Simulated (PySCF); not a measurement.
# C2H3NOSi: core binding energies at several levels of theory, part 3 of 4

PySCF 2.14.0. Atoms count from 0. The steps go on from the part before.

## 7. Core-electron binding energies: HF, X2C

Job settings and geometry (Å):

```
{"job": {"kind": "xps", "xc": "HF"}, "charge": 0, "multiplicity": 1}
N      2.375638     1.178323    -1.135466
C      1.600566     0.464109    -0.651139
Si     0.295782    -0.608365     0.120595
C     -1.345410     0.405509     0.255409
O     -2.299019    -0.116744     0.770586
H      0.078838    -1.792877    -0.750853
H      0.749045    -1.004270     1.479376
H     -1.400759     1.455249    -0.141039
```

Level: delta-SCF UKS HF, pcX-2 on the ionised atom, pcseg-1 elsewhere, spin-free X2C.

Log:

```text
ground state, core basis on atom 0 (N), 120 functions
  cycle   1  E = -496.13255699  |g| = 8.08e-01
  cycle   2  E = -496.20457246  |g| = 7.50e-01
  cycle   3  E = -496.31446475  |g| = 7.48e-02
  cycle   4  E = -496.31723526  |g| = 3.46e-02
  cycle   5  E = -496.31770953  |g| = 1.59e-02
  cycle   6  E = -496.31779842  |g| = 6.71e-03
  cycle   7  E = -496.31782654  |g| = 2.43e-03
  cycle   8  E = -496.31782974  |g| = 6.54e-04
  cycle   9  E = -496.31783004  |g| = 1.60e-04
  E(ground) = -496.31783004 Eh
hole in N 1s of atom 0
  cycle   1  E = -480.70379035  |g| = 1.82e+00
  cycle   2  E = -480.95117351  |g| = 1.24e+00
  cycle   3  E = -481.38234499  |g| = 2.24e-01
  cycle   4  E = -481.40162355  |g| = 5.74e-02
  cycle   5  E = -481.40390881  |g| = 2.88e-02
  cycle   6  E = -481.40561214  |g| = 2.51e-02
  cycle   7  E = -481.40757024  |g| = 2.06e-02
  cycle   8  E = -481.41078120  |g| = 1.34e-02
  cycle   9  E = -481.41143962  |g| = 3.43e-03
  cycle  10  E = -481.41144544  |g| = 1.46e-03
  cycle  11  E = -481.41144891  |g| = 5.88e-04
  cycle  12  E = -481.41144932  |g| = 2.43e-04
  E(ion) = -481.41144932 Eh   <S^2> = 1.0297   hole on atom = 1.000   binding energy = 405.623 eV
ground state, core basis on atom 1 (C), 120 functions
  cycle   1  E = -496.31064753  |g| = 3.36e-02
  cycle   2  E = -496.31073675  |g| = 2.01e-02
  cycle   3  E = -496.31081452  |g| = 6.37e-03
  cycle   4  E = -496.31082327  |g| = 3.49e-04
  E(ground) = -496.31082327 Eh
hole in C 1s of atom 1
  cycle   1  E = -485.02971264  |g| = 1.48e+00
  cycle   2  E = -485.23439675  |g| = 9.71e-01
  cycle   3  E = -485.52475534  |g| = 3.05e-01
  cycle   4  E = -485.56060221  |g| = 5.65e-02
  cycle   5  E = -485.56314177  |g| = 2.87e-02
  cycle   6  E = -485.56525306  |g| = 2.80e-02
  cycle   7  E = -485.56688790  |g| = 2.75e-02
  cycle   8  E = -485.56939909  |g| = 2.71e-02
  cycle   9  E = -485.57197887  |g| = 6.22e-02
  cycle  10  E = -485.57957366  |g| = 1.33e-02
  cycle  11  E = -485.58080634  |g| = 3.20e-03
  cycle  12  E = -485.58081165  |g| = 2.25e-03
  cycle  13  E = -485.58083276  |g| = 3.82e-04
  cycle  14  E = -485.58083340  |g| = 2.68e-04
  E(ion) = -485.58083340 Eh   <S^2> = 1.3315   hole on atom = 1.000   binding energy = 291.978 eV
ground state, core basis on atom 2 (Si), 131 functions
  cycle   1  E = -496.37281987  |g| = 7.33e-02
  cycle   2  E = -496.37303424  |g| = 7.84e-03
  cycle   3  E = -496.37304618  |g| = 3.55e-03
  cycle   4  E = -496.37304895  |g| = 1.44e-03
  cycle   5  E = -496.37304952  |g| = 3.65e-04
  E(ground) = -496.37304952 Eh
hole in Si 1s of atom 2
  cycle   1  E = -427.36513318  |g| = 4.32e+00
  cycle   2  E = -428.29285690  |g| = 1.02e+00
  cycle   3  E = -428.39679725  |g| = 1.92e-01
  cycle   4  E = -428.40609768  |g| = 1.14e-01
  cycle   5  E = -428.41160752  |g| = 9.39e-03
  cycle   6  E = -428.41167532  |g| = 3.91e-03
  cycle   7  E = -428.41169827  |g| = 2.52e-03
  cycle   8  E = -428.41170859  |g| = 1.62e-03
  cycle   9  E = -428.41171758  |g| = 1.03e-03
  cycle  10  E = -428.41172251  |g| = 8.76e-04
  cycle  11  E = -428.41172572  |g| = 8.56e-04
  cycle  12  E = -428.41172883  |g| = 8.50e-04
  cycle  13  E = -428.41173828  |g| = 8.40e-04
  cycle  14  E = -428.41175900  |g| = 8.21e-04
  cycle  15  E = -428.41179027  |g| = 7.95e-04
  cycle  16  E = -428.41180522  |g| = 7.86e-04
  cycle  17  E = -428.41180871  |g| = 7.88e-04
  cycle  18  E = -428.41180840  |g| = 7.87e-04
  cycle  19  E = -428.41180377  |g| = 7.57e-04
  cycle  20  E = -428.41179863  |g| = 6.73e-04
  cycle  21  E = -428.41179278  |g| = 5.14e-04
  cycle  22  E = -428.41179027  |g| = 4.00e-04
  E(ion) = -428.41179027 Eh   <S^2> = 0.7764   hole on atom = 1.000   binding energy = 1849.320 eV
hole in Si 2p of atom 2
  cycle   1  E = -492.07655069  |g| = 1.20e+00
  cycle   2  E = -492.34640840  |g| = 4.34e-01
  cycle   3  E = -492.38527350  |g| = 1.29e-01
  cycle   4  E = -492.39166220  |g| = 3.74e-02
  cycle   5  E = -492.39238514  |g| = 7.63e-03
  cycle   6  E = -492.39245968  |g| = 4.34e-03
  cycle   7  E = -492.39249668  |g| = 2.97e-03
  cycle   8  E = -492.39251530  |g| = 2.09e-03
  cycle   9  E = -492.39253231  |g| = 1.85e-03
  cycle  10  E = -492.39254666  |g| = 1.81e-03
  cycle  11  E = -492.39256673  |g| = 1.79e-03
  cycle  12  E = -492.39262168  |g| = 1.73e-03
  cycle  13  E = -492.39276984  |g| = 1.54e-03
  cycle  14  E = -492.39292837  |g| = 9.34e-04
  cycle  15  E = -492.39291928  |g| = 1.08e-03
  cycle  16  E = -492.39294335  |g| = 7.51e-04
  cycle  17  E = -492.39292998  |g| = 9.82e-04
  cycle  18  E = -492.39292625  |g| = 1.00e-03
  cycle  19  E = -492.39292221  |g| = 9.58e-04
  cycle  20  E = -492.39291824  |g| = 8.13e-04
  cycle  21  E = -492.39289097  |g| = 6.88e-04
  cycle  22  E = -492.39289106  |g| = 4.71e-04
  E(ion) = -492.39289106 Eh   <S^2> = 0.8234   hole on atom = 1.002   binding energy = 108.306 eV
  2p3/2 = 108.089 eV   2p1/2 = 108.683 eV
ground state, core basis on atom 3 (C), 120 functions
  cycle   1  E = -496.31127481  |g| = 3.33e-02
  cycle   2  E = -496.31143793  |g| = 8.93e-03
  cycle   3  E = -496.31145015  |g| = 5.72e-03
  cycle   4  E = -496.31145690  |g| = 8.61e-04
  cycle   5  E = -496.31145724  |g| = 3.67e-04
  E(ground) = -496.31145724 Eh
hole in C 1s of atom 3
  cycle   1  E = -484.95234565  |g| = 1.48e+00
  cycle   2  E = -485.22528101  |g| = 9.23e-01
  cycle   3  E = -485.47595143  |g| = 2.41e-01
  cycle   4  E = -485.49722647  |g| = 6.92e-02
  cycle   5  E = -485.50016150  |g| = 3.04e-02
  cycle   6  E = -485.50225922  |g| = 2.98e-02
  cycle   7  E = -485.50355295  |g| = 2.97e-02
  cycle   8  E = -485.50087131  |g| = 2.75e-02
  cycle   9  E = -485.49289479  |g| = 1.61e-02
  cycle  10  E = -485.49258621  |g| = 8.46e-03
[... 30 cycles left out ...]
  cycle  41  E = -485.49245138  |g| = 5.44e-03
  cycle  42  E = -485.49244510  |g| = 5.47e-03
  cycle  43  E = -485.49240984  |g| = 5.39e-03
  cycle  44  E = -485.49265078  |g| = 6.16e-03
  cycle  45  E = -485.49238288  |g| = 5.36e-03
  cycle  46  E = -485.49219273  |g| = 5.03e-03
  cycle  47  E = -485.49197879  |g| = 5.08e-03
  cycle  48  E = -485.49274715  |g| = 6.68e-03
  cycle  49  E = -485.49246099  |g| = 5.71e-03
  cycle  50  E = -485.49233196  |g| = 5.39e-03
hole again with damping 0.5
  cycle   1  E = -484.95234565  |g| = 1.48e+00
  cycle   2  E = -485.22528101  |g| = 9.23e-01
  cycle   3  E = -485.49183555  |g| = 1.16e-01
  cycle   4  E = -485.49680512  |g| = 5.51e-02
  cycle   5  E = -485.49842106  |g| = 3.83e-02
  cycle   6  E = -485.50057008  |g| = 2.96e-02
  cycle   7  E = -485.50271577  |g| = 2.94e-02
  cycle   8  E = -485.50397804  |g| = 3.00e-02
  cycle   9  E = -485.49758640  |g| = 2.37e-02
  cycle  10  E = -485.49286988  |g| = 1.61e-02
[... 60 cycles left out ...]
  cycle  71  E = -485.49297505  |g| = 7.18e-03
  cycle  72  E = -485.49191645  |g| = 4.94e-03
  cycle  73  E = -485.49114521  |g| = 7.58e-03
  cycle  74  E = -485.49189030  |g| = 4.96e-03
  cycle  75  E = -485.49181075  |g| = 5.06e-03
  cycle  76  E = -485.49188936  |g| = 4.93e-03
  cycle  77  E = -485.49172947  |g| = 5.23e-03
  cycle  78  E = -485.49208915  |g| = 4.83e-03
  cycle  79  E = -485.49209373  |g| = 4.82e-03
  cycle  80  E = -485.49213401  |g| = 4.85e-03
hole again, all orbitals by overlap
  cycle   1  E = -484.95234565  |g| = 1.48e+00
  cycle   2  E = -485.22528101  |g| = 9.23e-01
  cycle   3  E = -485.49183555  |g| = 1.16e-01
  cycle   4  E = -485.49680512  |g| = 5.51e-02
  cycle   5  E = -485.49842106  |g| = 3.83e-02
  cycle   6  E = -485.50057008  |g| = 2.96e-02
  cycle   7  E = -485.50271577  |g| = 2.94e-02
  cycle   8  E = -485.50397804  |g| = 3.00e-02
  cycle   9  E = -485.49758640  |g| = 2.37e-02
  cycle  10  E = -485.49286988  |g| = 1.61e-02
[... 60 cycles left out ...]
  cycle  71  E = -485.49297505  |g| = 7.18e-03
  cycle  72  E = -485.49191645  |g| = 4.94e-03
  cycle  73  E = -485.49114521  |g| = 7.58e-03
  cycle  74  E = -485.49189030  |g| = 4.96e-03
  cycle  75  E = -485.49181075  |g| = 5.06e-03
  cycle  76  E = -485.49188936  |g| = 4.93e-03
  cycle  77  E = -485.49172947  |g| = 5.23e-03
  cycle  78  E = -485.49208915  |g| = 4.83e-03
  cycle  79  E = -485.49209373  |g| = 4.82e-03
  cycle  80  E = -485.49213401  |g| = 4.85e-03
  E(ion) = -485.49213401 Eh   <S^2> = 0.9061   hole on atom = 1.000   binding energy = 294.409 eV
ground state, core basis on atom 4 (O), 120 functions
  cycle   1  E = -496.33437958  |g| = 3.61e-02
  cycle   2  E = -496.33447279  |g| = 1.53e-02
  cycle   3  E = -496.33450548  |g| = 6.69e-03
  cycle   4  E = -496.33451351  |g| = 5.88e-04
  cycle   5  E = -496.33451371  |g| = 3.60e-04
  E(ground) = -496.33451371 Eh
hole in O 1s of atom 4
  cycle   1  E = -475.72095063  |g| = 2.19e+00
  cycle   2  E = -476.22689343  |g| = 1.22e+00
  cycle   3  E = -476.54678683  |g| = 1.18e-01
  cycle   4  E = -476.55223639  |g| = 3.25e-02
  cycle   5  E = -476.55299842  |g| = 1.70e-02
  cycle   6  E = -476.55333226  |g| = 1.00e-02
  cycle   7  E = -476.55341575  |g| = 3.92e-03
  cycle   8  E = -476.55344359  |g| = 1.86e-03
  cycle   9  E = -476.55345176  |g| = 5.16e-04
  cycle  10  E = -476.55345237  |g| = 1.30e-04
  E(ion) = -476.55345237 Eh   <S^2> = 0.7762   hole on atom = 1.000   binding energy = 538.270 eV
```

It took 38 s on 1 thread of Arm Neoverse V2, shared host; peak memory 0.48 GiB.

Diagnosis: The run did not converge. Numbers from the part that failed are no properties of the molecule.

## 8. X-ray photoelectron lines: SCAN, X2C

Settings changed since step 7:

```diff
@@ -1,2 +1,2 @@
-{"job": {"kind": "xps", "xc": "HF"}, "charge": 0, "multiplicity": 1}
+{"job": {"kind": "xps", "basis": "pcX-1"}, "charge": 0, "multiplicity": 1}
 N      2.375638     1.178323    -1.135466
```

With the program's defaults for keys left out, this is: delta-SCF UKS SCAN, pcX-1 on the ionised atom, pcseg-1 elsewhere, spin-free X2C.

Log:

```text
ground state, core basis on atom 0 (N), 99 functions
  cycle   1  E = -497.84826176  |g| = 6.95e-01
  cycle   2  E = -497.00492349  |g| = 2.05e+00
  cycle   3  E = -497.94885623  |g| = 1.35e-01
  cycle   4  E = -497.95016472  |g| = 1.25e-01
  cycle   5  E = -497.95261608  |g| = 7.12e-02
  cycle   6  E = -497.95375326  |g| = 4.63e-03
  cycle   7  E = -497.95375779  |g| = 1.40e-03
  cycle   8  E = -497.95375718  |g| = 4.28e-04
  E(ground) = -497.99161851 Eh
hole in N 1s of atom 0
  cycle   1  E = -482.34635181  |g| = 1.84e+00
  cycle   2  E = -478.61408930  |g| = 2.84e+00
  cycle   3  E = -481.27406142  |g| = 1.42e+00
  cycle   4  E = -481.68486924  |g| = 1.28e+00
  cycle   5  E = -482.91206667  |g| = 5.35e-01
  cycle   6  E = -482.96471992  |g| = 3.63e-01
  cycle   7  E = -483.04041613  |g| = 1.16e-01
  cycle   8  E = -483.04599669  |g| = 6.50e-02
  cycle   9  E = -483.04774579  |g| = 3.47e-02
  cycle  10  E = -483.04826001  |g| = 6.82e-03
  cycle  11  E = -483.04829805  |g| = 2.34e-03
  cycle  12  E = -483.04830720  |g| = 1.08e-03
  cycle  13  E = -483.04830894  |g| = 4.24e-04
  E(ion) = -483.08657405 Eh   <S^2> = 0.8271   hole on atom = 1.000   binding energy = 405.587 eV
ground state, core basis on atom 1 (C), 99 functions
  cycle   1  E = -497.94869338  |g| = 7.71e-02
  cycle   2  E = -497.93727735  |g| = 2.34e-01
  cycle   3  E = -497.94990067  |g| = 1.32e-02
  cycle   4  E = -497.94993930  |g| = 7.07e-03
  cycle   5  E = -497.94994777  |g| = 4.41e-03
  cycle   6  E = -497.94995197  |g| = 4.29e-04
  E(ground) = -497.99132087 Eh
hole in C 1s of atom 1
  cycle   1  E = -486.66672363  |g| = 1.50e+00
  cycle   2  E = -481.18506909  |g| = 3.06e+00
  cycle   3  E = -482.45614897  |g| = 2.08e+00
  cycle   4  E = -486.26303936  |g| = 1.18e+00
  cycle   5  E = -487.19832490  |g| = 1.63e-01
  cycle   6  E = -487.19199725  |g| = 1.98e-01
  cycle   7  E = -487.21204849  |g| = 8.38e-02
  cycle   8  E = -487.21565275  |g| = 1.61e-02
  cycle   9  E = -487.21585531  |g| = 1.09e-02
  cycle  10  E = -487.21592469  |g| = 7.51e-03
  cycle  11  E = -487.21601211  |g| = 2.80e-03
  cycle  12  E = -487.21603745  |g| = 2.47e-03
  cycle  13  E = -487.21604638  |g| = 1.46e-03
  cycle  14  E = -487.21604858  |g| = 2.87e-04
  E(ion) = -487.25570611 Eh   <S^2> = 0.8126   hole on atom = 1.000   binding energy = 292.131 eV
ground state, core basis on atom 2 (Si), 111 functions
  cycle   1  E = -498.04738862  |g| = 1.85e-01
  cycle   2  E = -498.04338877  |g| = 1.43e-01
  cycle   3  E = -498.03727032  |g| = 2.15e-01
  cycle   4  E = -498.04801416  |g| = 1.63e-02
  cycle   5  E = -498.04807647  |g| = 7.73e-03
  cycle   6  E = -498.04808379  |g| = 3.14e-03
  cycle   7  E = -498.04808823  |g| = 2.66e-04
  E(ground) = -498.04596092 Eh
hole in Si 1s of atom 2
  cycle   1  E = -429.06554631  |g| = 4.35e+00
  cycle   2  E = -428.53260586  |g| = 2.44e+00
  cycle   3  E = -428.25520608  |g| = 1.90e+00
  cycle   4  E = -429.89651730  |g| = 7.10e-01
  cycle   5  E = -430.07186698  |g| = 3.09e-01
  cycle   6  E = -430.10015727  |g| = 2.23e-01
  cycle   7  E = -430.12053523  |g| = 4.12e-02
  cycle   8  E = -430.12136100  |g| = 9.24e-03
  cycle   9  E = -430.12141166  |g| = 1.70e-03
  cycle  10  E = -430.12141344  |g| = 5.20e-04
  cycle  11  E = -430.12141317  |g| = 2.69e-04
  E(ion) = -430.12807462 Eh   <S^2> = 0.7524   hole on atom = 1.000   binding energy = 1848.140 eV
hole in Si 2p of atom 2
  cycle   1  E = -493.72039122  |g| = 1.23e+00
  cycle   2  E = -493.14804045  |g| = 1.46e+00
  cycle   3  E = -493.52096712  |g| = 1.06e+00
  cycle   4  E = -494.02089376  |g| = 2.04e-01
  cycle   5  E = -494.03043785  |g| = 1.46e-01
  cycle   6  E = -494.03682116  |g| = 8.90e-02
  cycle   7  E = -494.04046071  |g| = 1.14e-02
  cycle   8  E = -494.04052759  |g| = 2.83e-03
  cycle   9  E = -494.04053249  |g| = 5.50e-04
  cycle  10  E = -494.04053272  |g| = 3.01e-04
  E(ion) = -494.05006975 Eh   <S^2> = 0.7520   hole on atom = 1.002   binding energy = 108.734 eV
  2p3/2 = 108.487 eV   2p1/2 = 109.108 eV
ground state, core basis on atom 3 (C), 99 functions
  cycle   1  E = -497.94994074  |g| = 5.14e-02
  cycle   2  E = -497.94931287  |g| = 7.22e-02
  cycle   3  E = -497.95038237  |g| = 3.29e-02
  cycle   4  E = -497.95061570  |g| = 7.32e-03
  cycle   5  E = -497.95062058  |g| = 5.23e-03
  cycle   6  E = -497.95062804  |g| = 1.40e-03
  cycle   7  E = -497.95062886  |g| = 1.13e-04
  E(ground) = -497.99010679 Eh
hole in C 1s of atom 3
  cycle   1  E = -486.58930702  |g| = 1.49e+00
  cycle   2  E = -483.43936244  |g| = 2.44e+00
  cycle   3  E = -483.75790300  |g| = 2.04e+00
  cycle   4  E = -486.93803448  |g| = 6.90e-01
  cycle   5  E = -486.93239750  |g| = 6.83e-01
  cycle   6  E = -487.12566813  |g| = 1.98e-01
  cycle   7  E = -487.14299551  |g| = 4.03e-02
  cycle   8  E = -487.14425125  |g| = 1.73e-02
  cycle   9  E = -487.14471058  |g| = 1.16e-02
  cycle  10  E = -487.14512862  |g| = 8.57e-03
  cycle  11  E = -487.14545598  |g| = 5.55e-03
  cycle  12  E = -487.14547364  |g| = 2.11e-03
  cycle  13  E = -487.14548526  |g| = 1.44e-03
  cycle  14  E = -487.14549369  |g| = 1.15e-03
  cycle  15  E = -487.14550243  |g| = 1.11e-03
  cycle  16  E = -487.14552917  |g| = 9.70e-04
  cycle  17  E = -487.14553769  |g| = 6.58e-04
  cycle  18  E = -487.14554172  |g| = 7.66e-04
  cycle  19  E = -487.14554436  |g| = 4.18e-04
  E(ion) = -487.18325165 Eh   <S^2> = 0.8973   hole on atom = 1.000   binding energy = 294.070 eV
ground state, core basis on atom 4 (O), 99 functions
  cycle   1  E = -497.95294338  |g| = 4.61e-02
  cycle   2  E = -497.95184956  |g| = 8.27e-02
  cycle   3  E = -497.95323419  |g| = 2.50e-02
  cycle   4  E = -497.95334768  |g| = 6.69e-03
  cycle   5  E = -497.95335157  |g| = 5.61e-03
  cycle   6  E = -497.95335906  |g| = 5.05e-04
  cycle   7  E = -497.95335812  |g| = 9.52e-05
  E(ground) = -497.99048811 Eh
hole in O 1s of atom 4
  cycle   1  E = -477.31734906  |g| = 2.21e+00
  cycle   2  E = -475.08228521  |g| = 2.51e+00
  cycle   3  E = -475.17633868  |g| = 1.96e+00
  cycle   4  E = -478.10650984  |g| = 2.46e-01
  cycle   5  E = -478.11803474  |g| = 1.59e-01
  cycle   6  E = -478.13393971  |g| = 5.34e-02
  cycle   7  E = -478.13598816  |g| = 2.33e-02
  cycle   8  E = -478.13613387  |g| = 1.67e-02
  cycle   9  E = -478.13625794  |g| = 3.38e-03
  cycle  10  E = -478.13626413  |g| = 8.34e-04
  cycle  11  E = -478.13626398  |g| = 2.94e-04
  E(ion) = -478.17546905 Eh   <S^2> = 0.7673   hole on atom = 1.000   binding energy = 539.194 eV
```

It took 17 s on 1 thread of Arm Neoverse V2, shared host; peak memory 0.48 GiB.

The holes in one table. −ε is the ground-state orbital energy:

| hole | stands for | environment | ΔSCF (eV; 2p as the shell's mean) | −ε (eV) | ⟨S²⟩ |
| --- | --- | --- | --- | --- | --- |
| N1s on N0 | N0 | nitrile nitrogen | 405.59 | 386.5 | 0.827 |
| C1s on C1 | C1 | nitrile carbon | 292.13 | 274.6 | 0.813 |
| Si1s on Si2 | Si2 | silicon bonded to 2 C, 2 H | 1848.14 | 1794.9 | 0.752 |
| Si2p on Si2 | Si2 | silicon bonded to 2 C, 2 H | 108.69 | 97.8 | 0.752 |
| C1s on C3 | C3 | carbonyl carbon | 294.07 (doubtful) | 276.8 | 0.897 |
| O1s on O4 | O4 | carbonyl oxygen | 539.19 | 517.5 | 0.767 |

Doubtful: the ion did not converge, its hole moved, or its ⟨S²⟩ is well above 0.75.

With the spin-orbit splitting: Si2 2p3/2 108.49, 2p1/2 109.11 eV. The table gives each 2p level as the mean over the whole 2p shell (two parts 2p3/2, one part 2p1/2), which differs a little from the single hole in the log.

(Continued in part 4 of 4.)
